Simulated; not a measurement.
# ZrH6Pb2: one candidate of a structure search, part 2 of 3

Where does this trial cell of ZrH6Pb2 go when cell and atoms are let free?

DFT PBE, scalar-relativistic, plane waves, PAW. The steps go on from the part before.

## Step 4: Full relaxation

The end of the coarse run is made exact in the group found at a tolerance of 0.06 Å and reduced to its primitive cell.

File input.yaml:

```yaml
crystal:
  lattice:
    - [0.0, 3.8687660169, 3.8687660169]
    - [3.8687660169, 0.0, 3.8687660169]
    - [3.8687660169, 3.8687660169, 0.0]
  atoms:
    - { symbol: Zr, position: [0.0, 0.0, 0.0] }
    - { symbol: H, position: [0.7431325568, 0.2568674432, 0.2568674432] }
    - { symbol: H, position: [0.2568674432, 0.7431325568, 0.2568674432] }
    - { symbol: H, position: [0.2568674432, 0.7431325568, 0.7431325568] }
    - { symbol: H, position: [0.7431325568, 0.2568674432, 0.7431325568] }
    - { symbol: H, position: [0.2568674432, 0.2568674432, 0.7431325568] }
    - { symbol: H, position: [0.7431325568, 0.7431325568, 0.2568674432] }
    - { symbol: Pb, position: [0.25, 0.25, 0.25] }
    - { symbol: Pb, position: [0.75, 0.75, 0.75] }
basis:
  ecutwfc: 420
kpoints:
  mp_grid: { grid: [8, 8, 8] }
hamiltonian:
  xc: pbe
scf:
  occupations: { method: gaussian, width: 0.1 }
output:
  forces: true
  stress: true
  eigenvalues: true
  write_density: true
  write_potential: true
  elf: true
  volumetric_format: npy
relax:
  adjacent_minimum: "off"
  f_tol: 0.01
  max_steps: 80
  cell: { stress_tol: 0.05 }
```

Started as:

```console
dft run input.yaml --threads 1 --pin off --max-ram 2048MiB --backend cpu --events-out ev --progress --plain --runs-dir out
```

The program printed:

```text
Warning: RAYON_NUM_THREADS=1 ignored (pool sized by the plan → 1); use --threads N
Engine: dft, x86_64-unknown-linux-gnu
Pseudopotentials: kind: paw
Pseudopotential: Zr, paw, valence charge 12, recommended cutoff 420 eV (normal), Zr.paw
Pseudopotential: H, paw, valence charge 1, recommended cutoff 420 eV (normal), H.paw
Pseudopotential: Pb, paw, valence charge 14, recommended cutoff 420 eV (normal), Pb.paw
Functional definition: PBE
  parameter kappa = 0.804
  parameter beta = 0.06672455060314922
  exchange = pbe_x(kappa = kappa, mu = beta*pi^2/3)
  correlation = pbe_c(beta = beta)
Crystal: 9 atoms, lattice volume = 115.810 Å³
Basis set: ecut = 420 eV, 2229 PW (Γ), exchange–correlation on 80×80×80 points (8 copies of the dense FFT grid, shifted against one another)
Bands: 32, of which v1, the nominal top of the filled ones, is band 23 counted from 1 (22 counted from 0)
Symmetry: 48 space group operations
Space group: Fm-3m (ITA 225), of the structure as read, at distance tolerance 4.9e-5 Å
k-points: 29 of 512
Non-local potential: Zr, projectors of the file, l = 0: 3, l = 1: 2, l = 2: 2, l = 3: 2
Non-local potential: H, projectors of the file, l = 0: 2, l = 1: 1
Non-local potential: Pb, projectors of the file, l = 0: 2, l = 1: 2, l = 2: 2, l = 3: 2
PAW form: soft (Blöchl's): semilocal exchange-correlation on the pseudo side does not see the compensation charge
PAW one-centre angular grid: Zr, 590 points (default); XC on 64 Gauss nodes
PAW one-centre angular grid: H, 110 points (default); XC on 64 Gauss nodes
PAW one-centre angular grid: Pb, 590 points (default); XC on 64 Gauss nodes
Initial density: superposition of atomic densities (neutral atoms: chi_scale 0, normalization atom), corrected by the library's trained network
Initial wavefunctions: pseudopotential atomic-orbital guess
Functional: x = pbe(κ = 0.804, μ = 0.2195149727645171), c = pbe(β = 0.06672455060314922)
SCF iter   1: F=—  HF=-28089.938749 eV  |F-HF|=—  |Δ(HF+E_count)|=         —  Δρ=4.67e-3  dr2=2.45e-2  ethr=1.77e-3  ⟨swp⟩=6.7  Hψ=4358  notcnv=0  defer=13
preconditioner: auto → Kerker (q_TF=auto, 2.339 Å⁻¹)  [metal: Δε(μ)=0.079 eV  Ē_g=14.191 eV  σ=0.100 eV  W_gap=0.41  n_scr=26 (ndim 8)  ℏωp=21.3 eV  f_vac=0.009  D(μ)=3.00/eV (n_scr^D=14)]
SCF iter   2: F=—  HF=-28089.936177 eV  |F-HF|=—  |Δ(HF+E_count)|=   2.57e-3  Δρ=2.32e-3  dr2=5.79e-3  ethr=5.33e-5  ⟨swp⟩=1.2  Hψ=1169  notcnv=0  defer=14
SCF iter   3: F=—  HF=-28089.936004 eV  |F-HF|=—  |Δ(HF+E_count)|=   1.73e-4  Δρ=4.56e-4  dr2=2.79e-4  ethr=1.26e-5  ⟨swp⟩=2.0  Hψ=1044  notcnv=0  defer=14
SCF iter   4: F=—  HF=-28089.936122 eV  |F-HF|=—  |Δ(HF+E_count)|=   1.18e-4  Δρ=1.00e-4  dr2=2.32e-5  ethr=6.07e-7  ⟨swp⟩=2.1  Hψ=1246  notcnv=0  defer=14
SCF iter   5: F=—  HF=-28089.936145 eV  |F-HF|=—  |Δ(HF+E_count)|=   2.25e-5  Δρ=3.42e-5  dr2=3.17e-6  ethr=5.03e-8  ⟨swp⟩=2.0  Hψ=1221  notcnv=0  defer=14
SCF iter   6: F=—  HF=-28089.936147 eV  |F-HF|=—  |Δ(HF+E_count)|=   2.63e-6  Δρ=1.36e-5  dr2=6.06e-7  ethr=6.90e-9  ⟨swp⟩=2.0  Hψ=1115  notcnv=0  defer=14
SCF iter   7: F=-28089.936148 eV  HF=-28089.936148 eV  |F-HF|=2.08e-9  |Δ(HF+E_count)|=   4.32e-7  Δρ=3.83e-6  dr2=1.81e-8  ethr=2.17e-10  ⟨swp⟩=12.0  Hψ=6773  notcnv=0
SCF 1 converged in 7 iterations: F = -28089.936148 eV  dr2 = 1.81e-8
relax step   1: F+E_penalty+E_count = -28089.93614783 eV  Δ(F+E_penalty+E_count) = +0.000e0 eV  max|allowed force component| = 3.608e-2 eV/Å  Δτ_max = 0.0000 Å  P = -0.343 GPa  Ω = 115.810 Å³  (7 SCF iters, dr2 threshold 1.00e-7 eV, accepted)
Crystal: 9 atoms, lattice volume = 112.591 Å³
Initial density: handed on by an earlier stage of this run
Initial wavefunctions: those handed on with the density
iter 1 solved again at ethr=1.45e-5 eV; its pass at ethr=3.10e-3 eV (dr2=6.65e-3 eV) is discarded
SCF iter   1: F=—  HF=-28089.935910 eV  |F-HF|=—  |Δ(HF+E_count)|=         —  Δρ=2.66e-3  dr2=6.35e-3  ethr=1.45e-5  ⟨swp⟩=1.4  Hψ=4865  notcnv=0
preconditioner: auto → Kerker (q_TF=auto, 2.350 Å⁻¹)  [metal: Δε(μ)=0.079 eV  Ē_g=14.262 eV  σ=0.100 eV  W_gap=0.42  n_scr=26 (ndim 8)  ℏωp=21.6 eV  f_vac=0.002  D(μ)=3.03/eV (n_scr^D=14)]
SCF iter   2: F=—  HF=-28089.935149 eV  |F-HF|=—  |Δ(HF+E_count)|=   7.61e-4  Δρ=1.44e-3  dr2=1.87e-3  ethr=1.38e-5  ⟨swp⟩=1.0  Hψ=928  notcnv=0
SCF iter   3: F=—  HF=-28089.934949 eV  |F-HF|=—  |Δ(HF+E_count)|=   2.00e-4  Δρ=1.99e-4  dr2=3.55e-5  ethr=4.05e-6  ⟨swp⟩=2.0  Hψ=1099  notcnv=0
SCF iter   4: F=—  HF=-28089.934961 eV  |F-HF|=—  |Δ(HF+E_count)|=   1.17e-5  Δρ=4.35e-5  dr2=1.95e-6  ethr=7.71e-8  ⟨swp⟩=2.0  Hψ=1131  notcnv=0
SCF iter   5: F=-28089.934962 eV  HF=-28089.934962 eV  |F-HF|=6.27e-8  |Δ(HF+E_count)|=   1.44e-6  Δρ=8.66e-6  dr2=1.06e-7  ethr=6.38e-10  ⟨swp⟩=11.7  Hψ=6895  notcnv=0
SCF 2 converged in 5 iterations: F = -28089.934962 eV  dr2 = 1.06e-7
relax step   2: F+E_penalty+E_count = -28089.93496221 eV  Δ(F+E_penalty+E_count) = +1.186e-3 eV  max|allowed force component| = 8.694e-2 eV/Å  Δτ_max = 0.0311 Å  P = +0.245 GPa  Ω = 112.591 Å³  energy of the carried Pulay correction = +2.362e-3 eV  (5 SCF iters, dr2 threshold 2.93e-7 eV, rejected (line search))
Crystal: 9 atoms, lattice volume = 114.416 Å³
iter 1 solved again at ethr=4.99e-6 eV; its pass at ethr=3.10e-3 eV (dr2=2.30e-3 eV) is discarded
SCF iter   1: F=—  HF=-28089.940315 eV  |F-HF|=—  |Δ(HF+E_count)|=         —  Δρ=1.61e-3  dr2=2.40e-3  ethr=4.99e-6  ⟨swp⟩=2.1  Hψ=4965  notcnv=0
preconditioner: auto → Kerker (q_TF=auto, 2.344 Å⁻¹)  [metal: Δε(μ)=0.082 eV  Ē_g=14.259 eV  σ=0.100 eV  W_gap=0.43  n_scr=26 (ndim 8)  ℏωp=21.4 eV  f_vac=0.005  D(μ)=2.99/eV (n_scr^D=14)]
SCF iter   2: F=—  HF=-28089.940056 eV  |F-HF|=—  |Δ(HF+E_count)|=   2.59e-4  Δρ=8.82e-4  dr2=7.08e-4  ethr=4.99e-6  ⟨swp⟩=1.1  Hψ=931  notcnv=0
SCF iter   3: F=—  HF=-28089.939985 eV  |F-HF|=—  |Δ(HF+E_count)|=   7.08e-5  Δρ=1.22e-4  dr2=1.55e-5  ethr=1.54e-6  ⟨swp⟩=2.0  Hψ=1097  notcnv=0
SCF iter   4: F=—  HF=-28089.939991 eV  |F-HF|=—  |Δ(HF+E_count)|=   5.24e-6  Δρ=2.71e-5  dr2=9.29e-7  ethr=3.37e-8  ⟨swp⟩=2.0  Hψ=1123  notcnv=0
SCF iter   5: F=—  HF=-28089.939990 eV  |F-HF|=—  |Δ(HF+E_count)|=   9.39e-7  Δρ=6.42e-6  dr2=9.84e-8  ethr=2.02e-9  ⟨swp⟩=2.0  Hψ=1206  notcnv=0
SCF iter   6: F=—  HF=-28089.939990 eV  |F-HF|=—  |Δ(HF+E_count)|=   1.18e-8  Δρ=2.50e-6  dr2=1.48e-8  ethr=2.14e-10  ⟨swp⟩=2.0  Hψ=1258  notcnv=0
SCF iter   7: F=—  HF=-28089.939990 eV  |F-HF|=—  |Δ(HF+E_count)|=   8.07e-9  Δρ=9.50e-7  dr2=2.13e-9  ethr=3.22e-11  ⟨swp⟩=2.0  Hψ=1216  notcnv=0
SCF iter   8: F=—  HF=-28089.939990 eV  |F-HF|=—  |Δ(HF+E_count)|=   3.79e-9  Δρ=2.93e-7  dr2=9.74e-11  ethr=4.63e-12  ⟨swp⟩=2.0  Hψ=1262  notcnv=0
SCF iter   9: F=-28089.939990 eV  HF=-28089.939990 eV  |F-HF|=3.64e-12  |Δ(HF+E_count)|=  3.31e-10  Δρ=5.61e-8  dr2=4.54e-12  ethr=1.00e-12  ⟨swp⟩=6.5  Hψ=4051  notcnv=0
SCF 3 converged in 9 iterations: F = -28089.939990 eV  dr2 = 4.54e-12
relax step   3: F+E_penalty+E_count = -28089.93998963 eV  Δ(F+E_penalty+E_count) = -3.842e-3 eV  max|allowed force component| = 4.615e-3 eV/Å  Δτ_max = 0.0117 Å  P = -0.050 GPa  Ω = 114.416 Å³  energy of the carried Pulay correction = +1.015e-3 eV  (9 SCF iters, accepted)
Initial wavefunctions: pseudopotential atomic-orbital guess (no wavefunctions were taken with the density)
iter 1 solved again at ethr=4.33e-8 eV; its pass at ethr=3.10e-3 eV (dr2=1.99e-5 eV) is discarded
SCF iter   1: F=—  HF=-28089.938997 eV  |F-HF|=—  |Δ(HF+E_count)|=         —  Δρ=3.30e-5  dr2=1.70e-7  ethr=4.33e-8  ⟨swp⟩=3.2  Hψ=7045  notcnv=0
preconditioner: auto → Kerker (q_TF=auto, 2.344 Å⁻¹)  [metal: Δε(μ)=0.085 eV  Ē_g=14.247 eV  σ=0.100 eV  W_gap=0.44  n_scr=26 (ndim 8)  ℏωp=21.4 eV  f_vac=0.005  D(μ)=2.98/eV (n_scr^D=14)]
SCF iter   2: F=—  HF=-28089.938996 eV  |F-HF|=—  |Δ(HF+E_count)|=   7.58e-7  Δρ=1.73e-5  dr2=4.18e-8  ethr=3.69e-10  ⟨swp⟩=2.0  Hψ=1144  notcnv=0
SCF iter   3: F=—  HF=-28089.938996 eV  |F-HF|=—  |Δ(HF+E_count)|=   2.27e-7  Δρ=1.51e-6  dr2=4.71e-10  ethr=9.09e-11  ⟨swp⟩=2.5  Hψ=1396  notcnv=0
SCF iter   4: F=-28089.938996 eV  HF=-28089.938996 eV  |F-HF|=1.09e-11  |Δ(HF+E_count)|=   2.10e-9  Δρ=9.53e-8  dr2=1.03e-11  ethr=1.00e-12  ⟨swp⟩=8.0  Hψ=4949  notcnv=0
SCF 4 converged in 4 iterations: F = -28089.938996 eV  dr2 = 1.03e-11
relax step   4: F+E_penalty+E_count = -28089.93899610 eV  Δ(F+E_penalty+E_count) = +9.935e-4 eV  max|allowed force component| = 4.462e-3 eV/Å  Δτ_max = 0.0000 Å  P = -0.056 GPa  Ω = 114.416 Å³  stress off target by 5.63e-2 GPa  SCF on the basis re-selected at this cell (its energy is not comparable with the rows above)  (4 SCF iters)
basis re-selected at this cell: Δ(F+E_penalty+E_count) = +9.935e-4 eV, ΔP = -0.007 GPa vs the last step (what re-selecting the basis moved, of the pressure what is left beyond the Pulay correction that the steps carried, after the strain that the cell walked since its last selection, with what the two solves' SCF thresholds leave and, on support functions, any second-order correction that the steps lacked; it is no measure of the basis error at this ecutwfc). This SCF's stress stands 5.63e-2 GPa from its target on what of the cell is left free (relax.cell.stress_tol is 5.00e-2 GPa) and its largest allowed force component is 4.46e-3 eV/Å (relax.f_tol is 1.00e-2 eV/Å): not within both, so this SCF does not close the relaxation
Crystal: 9 atoms, lattice volume = 114.329 Å³
iter 1 solved again at ethr=2.39e-8 eV; its pass at ethr=3.10e-3 eV (dr2=1.10e-5 eV) is discarded
SCF iter   1: F=—  HF=-28089.939082 eV  |F-HF|=—  |Δ(HF+E_count)|=         —  Δρ=6.27e-5  dr2=1.17e-5  ethr=2.39e-8  ⟨swp⟩=2.3  Hψ=4319  notcnv=0
preconditioner: auto → Kerker (q_TF=auto, 2.344 Å⁻¹)  [metal: Δε(μ)=0.085 eV  Ē_g=14.249 eV  σ=0.100 eV  W_gap=0.44  n_scr=26 (ndim 8)  ℏωp=21.4 eV  f_vac=0.005  D(μ)=2.98/eV (n_scr^D=14)]
SCF iter   2: F=—  HF=-28089.939083 eV  |F-HF|=—  |Δ(HF+E_count)|=   1.05e-6  Δρ=3.32e-5  dr2=3.11e-6  ethr=2.39e-8  ⟨swp⟩=1.2  Hψ=937  notcnv=0
SCF iter   3: F=—  HF=-28089.939077 eV  |F-HF|=—  |Δ(HF+E_count)|=   5.59e-6  Δρ=6.12e-6  dr2=9.53e-8  ethr=6.76e-9  ⟨swp⟩=2.0  Hψ=1038  notcnv=0
SCF iter   4: F=—  HF=-28089.939077 eV  |F-HF|=—  |Δ(HF+E_count)|=   5.19e-9  Δρ=2.39e-6  dr2=1.51e-8  ethr=2.07e-10  ⟨swp⟩=2.0  Hψ=1097  notcnv=0
SCF iter   5: F=-28089.939077 eV  HF=-28089.939077 eV  |F-HF|=3.27e-10  |Δ(HF+E_count)|=   6.06e-9  Δρ=7.32e-7  dr2=1.70e-9  ethr=1.72e-11  ⟨swp⟩=7.8  Hψ=5111  notcnv=0
SCF 5 converged in 5 iterations: F = -28089.939077 eV  dr2 = 1.70e-9
relax step   5: F+E_penalty+E_count = -28089.93907740 eV  Δ(F+E_penalty+E_count) = -8.130e-5 eV  max|allowed force component| = 1.768e-3 eV/Å  Δτ_max = 0.0001 Å  P = -0.014 GPa  Ω = 114.329 Å³  energy of the carried Pulay correction = +6.342e-5 eV  (5 SCF iters, dr2 threshold 7.93e-9 eV, accepted)
iter 1 solved again at ethr=3.69e-8 eV; its pass at ethr=3.10e-3 eV (dr2=1.70e-5 eV) is discarded
SCF iter   1: F=—  HF=-28089.938981 eV  |F-HF|=—  |Δ(HF+E_count)|=         —  Δρ=3.10e-6  dr2=3.15e-9  ethr=3.69e-8  ⟨swp⟩=3.2  Hψ=7060  notcnv=0
preconditioner: auto → Kerker (q_TF=auto, 2.344 Å⁻¹)  [metal: Δε(μ)=0.085 eV  Ē_g=14.250 eV  σ=0.100 eV  W_gap=0.44  n_scr=26 (ndim 8)  ℏωp=21.4 eV  f_vac=0.005  D(μ)=2.98/eV (n_scr^D=14)]
SCF iter   2: F=—  HF=-28089.938981 eV  |F-HF|=—  |Δ(HF+E_count)|=   2.37e-7  Δρ=1.70e-6  dr2=1.53e-9  ethr=6.85e-12  ⟨swp⟩=2.8  Hψ=1686  notcnv=0
SCF iter   3: F=—  HF=-28089.938981 eV  |F-HF|=—  |Δ(HF+E_count)|=   2.77e-9  Δρ=3.20e-7  dr2=2.48e-10  ethr=3.32e-12  ⟨swp⟩=2.0  Hψ=1182  notcnv=0
SCF iter   4: F=-28089.938981 eV  HF=-28089.938981 eV  |F-HF|=1.46e-11  |Δ(HF+E_count)|=  1.38e-10  Δρ=1.29e-7  dr2=5.76e-11  ethr=1.00e-12  ⟨swp⟩=7.9  Hψ=4479  notcnv=0
SCF 6 converged in 4 iterations: F = -28089.938981 eV  dr2 = 5.76e-11
relax step   6: F+E_penalty+E_count = -28089.93898069 eV  Δ(F+E_penalty+E_count) = +9.670e-5 eV  max|allowed force component| = 1.746e-3 eV/Å  Δτ_max = 0.0000 Å  P = -0.014 GPa  Ω = 114.329 Å³  stress off target by 1.38e-2 GPa  SCF on the basis re-selected at this cell (its energy is not comparable with the rows above)  (4 SCF iters)
basis re-selected at this cell: Δ(F+E_penalty+E_count) = +9.670e-5 eV, ΔP = -0.000 GPa vs the last step (what re-selecting the basis moved, of the pressure what is left beyond the Pulay correction that the steps carried, after the strain that the cell walked since its last selection, with what the two solves' SCF thresholds leave and, on support functions, any second-order correction that the steps lacked; it is no measure of the basis error at this ecutwfc). This SCF's stress stands 1.38e-2 GPa from its target on what of the cell is left free (relax.cell.stress_tol is 5.00e-2 GPa) and its largest allowed force component is 1.75e-3 eV/Å (relax.f_tol is 1.00e-2 eV/Å): within both
SCF converged after 4 iterations
Free energy (F): -28089.938981 eV
Harris-Foulkes:  -28089.938981 eV  (|F-HF|=1.46e-11)
Internal energy: -28089.924064 eV  (E = F + TS)
E sigma→0 (E₀):  -28089.931522 eV
Entropy (-TS):   -0.014917 eV (-1.657 meV/atom)
Fermi energy:    8.142235 eV
--- Per-component energies (eV) ---
  E_band       = -293.168205
  E_kinetic    = 986.836957
  E_local      = -3183.100975  (includes V_loc(G=0)·N_el)
  E_nonlocal   = 786.721687
  E_hartree    = 1195.419051
  E_xc         = -655.851158
  E_vxc        = -523.825277  (∫ρ·V_xc dr)
  E_paw        = -23766.490608  (= ΣΔE_a)
  E_vpaw       = -750.632084  (= ΣTr[D̂ρ^β])
  E_aug_tail   = -0.006406  (compensation charges beyond the density's cutoff)
  E_ewald      = -3453.452612
  E_smearing   = -0.014917  (= −TS)
  E_closure    = -0.000000  (closes the sum)
  Σ components = -28089.938981   (vs F -28089.938981, Δ=0.00e0)
--- Forces (eV/Å), atoms counted from 1 ---
  atom   1  Zr     0.00000000    -0.00000000    -0.00000000
  atom   2  H     -0.00174576     0.00000000     0.00000000
  atom   3  H      0.00000000    -0.00174576     0.00000000
  atom   4  H      0.00174576    -0.00000000    -0.00000000
  atom   5  H      0.00000000     0.00174576     0.00000000
  atom   6  H      0.00000000     0.00000000    -0.00174576
  atom   7  H     -0.00000000    -0.00000000     0.00174576
  atom   8  Pb     0.00000000     0.00000000     0.00000000
  atom   9  Pb    -0.00000000     0.00000000    -0.00000000
  max |Σ_I F_I| component: 7.41e-18 eV/Å
--- Stress (GPa, compression-positive) ---
       -0.013808      -0.000000      -0.000000
       -0.000000      -0.013808      -0.000000
       -0.000000      -0.000000      -0.013808
  P = ⅓ Tr σ = -0.0138 GPa (-0.138 kbar)
--- Band table (eV; the first three rows and the last of 29) ---
  k-point 0: bands = ["-40.4407", "-18.5425", "-18.5425", "-18.5425", "-8.7507", "-8.7507", "-8.7044", "-8.7044", "-8.7044", "-8.6339", "-8.6339", "-8.6339", "-8.5751", "-8.5751", "-2.3218", "1.5118", "5.0979", "5.0979", "6.1683", "6.1683", "6.1683", "6.1738", "6.1738", "6.1738", "7.2524", "10.1392", "10.1392", "10.1392", "12.6693", "12.6693", "12.6693", "13.0245"]
  k-point 1: bands = ["-40.4407", "-18.5430", "-18.5425", "-18.5425", "-8.7439", "-8.7439", "-8.7036", "-8.7015", "-8.7015", "-8.6362", "-8.6362", "-8.6354", "-8.5817", "-8.5817", "-2.2046", "1.3188", "4.9444", "4.9444", "5.3633", "5.8608", "5.8608", "6.7225", "6.7225", "6.7445", "7.2468", "10.1317", "10.1317", "10.6512", "12.6685", "12.6685", "12.8286", "13.3930"]
  k-point 2: bands = ["-40.4407", "-18.5441", "-18.5426", "-18.5426", "-8.7245", "-8.7245", "-8.6993", "-8.6933", "-8.6933", "-8.6429", "-8.6429", "-8.6418", "-8.6006", "-8.6006", "-1.8624", "0.8081", "4.6208", "4.6208", "4.8263", "5.8330", "5.8330", "5.8860", "7.2775", "7.2775", "8.5032", "10.1522", "10.1522", "11.5541", "12.6330", "12.6330", "13.2072", "14.4192"]
  k-point 28: bands = ["-40.4406", "-18.5445", "-18.5445", "-18.5431", "-8.7067", "-8.7067", "-8.6968", "-8.6891", "-8.6643", "-8.6643", "-8.6508", "-8.6454", "-8.6172", "-8.6172", "-0.2369", "-0.2369", "2.5405", "2.6311", "4.9708", "5.7507", "5.7507", "5.7920", "8.6884", "9.7279", "9.7279", "11.6841", "11.7758", "11.9425", "12.3097", "12.3097", "12.5002", "14.0247"]
--- Relaxed structure (4 steps of the walk, 3 accepted, 2 SCFs on fresh bases) ---
  F+E_penalty+E_count = -28089.93898069 eV   max|allowed force component| = 1.746e-3 eV/Å   (the final SCF, on the basis selected at the relaxed cell)
  cell:  # Å, volume = 114.3290 Å³
    - [-1.5286116098686765e-34, 3.852200112604484, 3.852200112604484]
    - [3.852200112604484, 5.09537203289559e-35, 3.852200112604484]
    - [3.852200112604484, 3.852200112604484, 2.1382117680737565e-50]
  atoms:
    - { symbol: Zr, position: [-5.098901331241553e-20, -4.982132598465028e-20, 5.021055509390544e-20] }
    - { symbol: H, position: [0.7416118991224537, 0.2583881008775465, 0.2583881008775465] }
    - { symbol: H, position: [0.2583881008775465, 0.7416118991224537, 0.2583881008775465] }
    - { symbol: H, position: [0.2583881008775465, 0.7416118991224537, 0.7416118991224537] }
    - { symbol: H, position: [0.7416118991224537, 0.2583881008775465, 0.7416118991224537] }
    - { symbol: H, position: [0.2583881008775465, 0.2583881008775465, 0.7416118991224537] }
    - { symbol: H, position: [0.7416118991224537, 0.7416118991224537, 0.2583881008775465] }
    - { symbol: Pb, position: [0.25000000000000006, 0.25000000000000006, 0.25000000000000006] }
    - { symbol: Pb, position: [0.7500000000000001, 0.7500000000000001, 0.7500000000000001] }
```

Wall time 35 s (1 thread of Intel Xeon Platinum 8259CL at 2.50GHz (Skylake/Cascade Lake), shared host); peak memory 0.52 GiB.

Step by step:

```csv
step,E - E(step 1) (eV/cell),largest force component (eV/Å),pressure (GPa),volume (Å³)
1,0.0000,0.0361,-0.34,115.81
2,0.0012,0.0869,0.25,112.59
3,-0.0038,0.0046,-0.05,114.42
4,-0.0028,0.0045,-0.06,114.42
5,-0.0029,0.0018,-0.01,114.33
6,-0.0028,0.0017,-0.01,114.33
```

Step 1 is the start. Steps 4, 6 each repeat the geometry before them on a plane-wave basis chosen anew, so the energy can jump there without any move. Step 2 was tried and not accepted.

Lengths and angles in the start's conventional setting:

|  | before | after | change |
| --- | --- | --- | --- |
| a (Å) | 7.738 | 7.704 | -0.4 % |
| b (Å) | 7.738 | 7.704 | -0.4 % |
| c (Å) | 7.738 | 7.704 | -0.4 % |
| volume (Å³/atom) | 12.87 | 12.70 | -1.3 % |
| shortest distance (Å) | 1.988 | 1.991 | +0.2 % |
| space group (0.01 Å) | Fm-3m | Fm-3m | same |

Forces and stress were held to the start's 48 operations: a distortion of lower symmetry was not tested.

Axes a, b and c in the maps are those of this run's conventional cell (a, b, c = 7.704, 7.704, 7.704 Å).

Density in a lattice plane of the grid's cell (edges 7.70 and 7.70 Å, at 0.000 of the third edge), which holds Zr and H.

Values in e/Å³, 12 rows by 12 columns:
```
2.81 0.93 0.22 0.31 0.12 0.03 0.03 0.03 0.12 0.31 0.22 0.93
0.47 0.22 0.10 0.08 0.06 0.12 0.28 0.12 0.06 0.08 0.10 0.22
1.72 0.31 0.08 0.07 0.08 0.31 1.72 0.31 0.08 0.07 0.08 0.31
0.28 0.12 0.06 0.08 0.10 0.22 0.47 0.22 0.10 0.08 0.06 0.12
0.03 0.03 0.12 0.31 0.22 0.93 2.81 0.93 0.22 0.31 0.12 0.03
0.01 0.03 0.28 1.72 0.47 2.81 2.67 2.81 0.47 1.72 0.28 0.03
0.03 0.03 0.12 0.31 0.22 0.93 2.81 0.93 0.22 0.31 0.12 0.03
0.28 0.12 0.06 0.08 0.10 0.22 0.47 0.22 0.10 0.08 0.06 0.12
1.72 0.31 0.08 0.07 0.08 0.31 1.72 0.31 0.08 0.07 0.08 0.31
0.47 0.22 0.10 0.08 0.06 0.12 0.28 0.12 0.06 0.08 0.10 0.22
2.81 0.93 0.22 0.31 0.12 0.03 0.03 0.03 0.12 0.31 0.22 0.93
2.67 2.81 0.47 1.72 0.28 0.03 0.01 0.03 0.28 1.72 0.47 2.81
```
Columns run along the first of these edges and rows up along the second, over one cell in 12 and 12 even steps from the bottom left corner. Atoms in the plane (fractional): Zr at (0.00, 0.00), Zr at (0.50, 0.50), H at (0.26, 1.00), H at (0.76, 0.50), H at (0.24, 0.50), H at (0.74, 0.00), H at (0.00, 0.26), H at (0.50, 0.76), H at (0.00, 0.74), H at (0.50, 0.24).

ELF in the same plane.

Ten even steps from '0' (0.00) to '9' (1.00):
```
677249999300000399994277
763026873001210037862036
221112210038983001221112
997311001389998310111379
999410001499999410001499
998310011379997311101389
983001221112221112210038
210037862036763026873001
000399994277677249999300
001699995474047459999610
000399994277677249999300
210037862036763026873001
983001221112221112210038
998310111379997311001389
999410001499999410001499
997311101389998310011379
221112210038983001221112
763026873001210037862036
677249999300000399994277
047459999610001699995474
```
Columns run along the first of these edges and rows up along the second, over one cell in 24 and 20 even steps from the bottom left corner. Atoms in the plane (fractional): Zr at (0.00, 0.00), Zr at (0.50, 0.50), H at (0.26, 1.00), H at (0.76, 0.50), H at (0.24, 0.50), H at (0.74, 0.00), H at (0.00, 0.26), H at (0.50, 0.76), H at (0.00, 0.74), H at (0.50, 0.24).

Both are smooth fields of the valence electrons: close to the nuclei they are not physical.

Outside the cores ELF peaks at 1.00 at H.

[end of part 2 of 3]
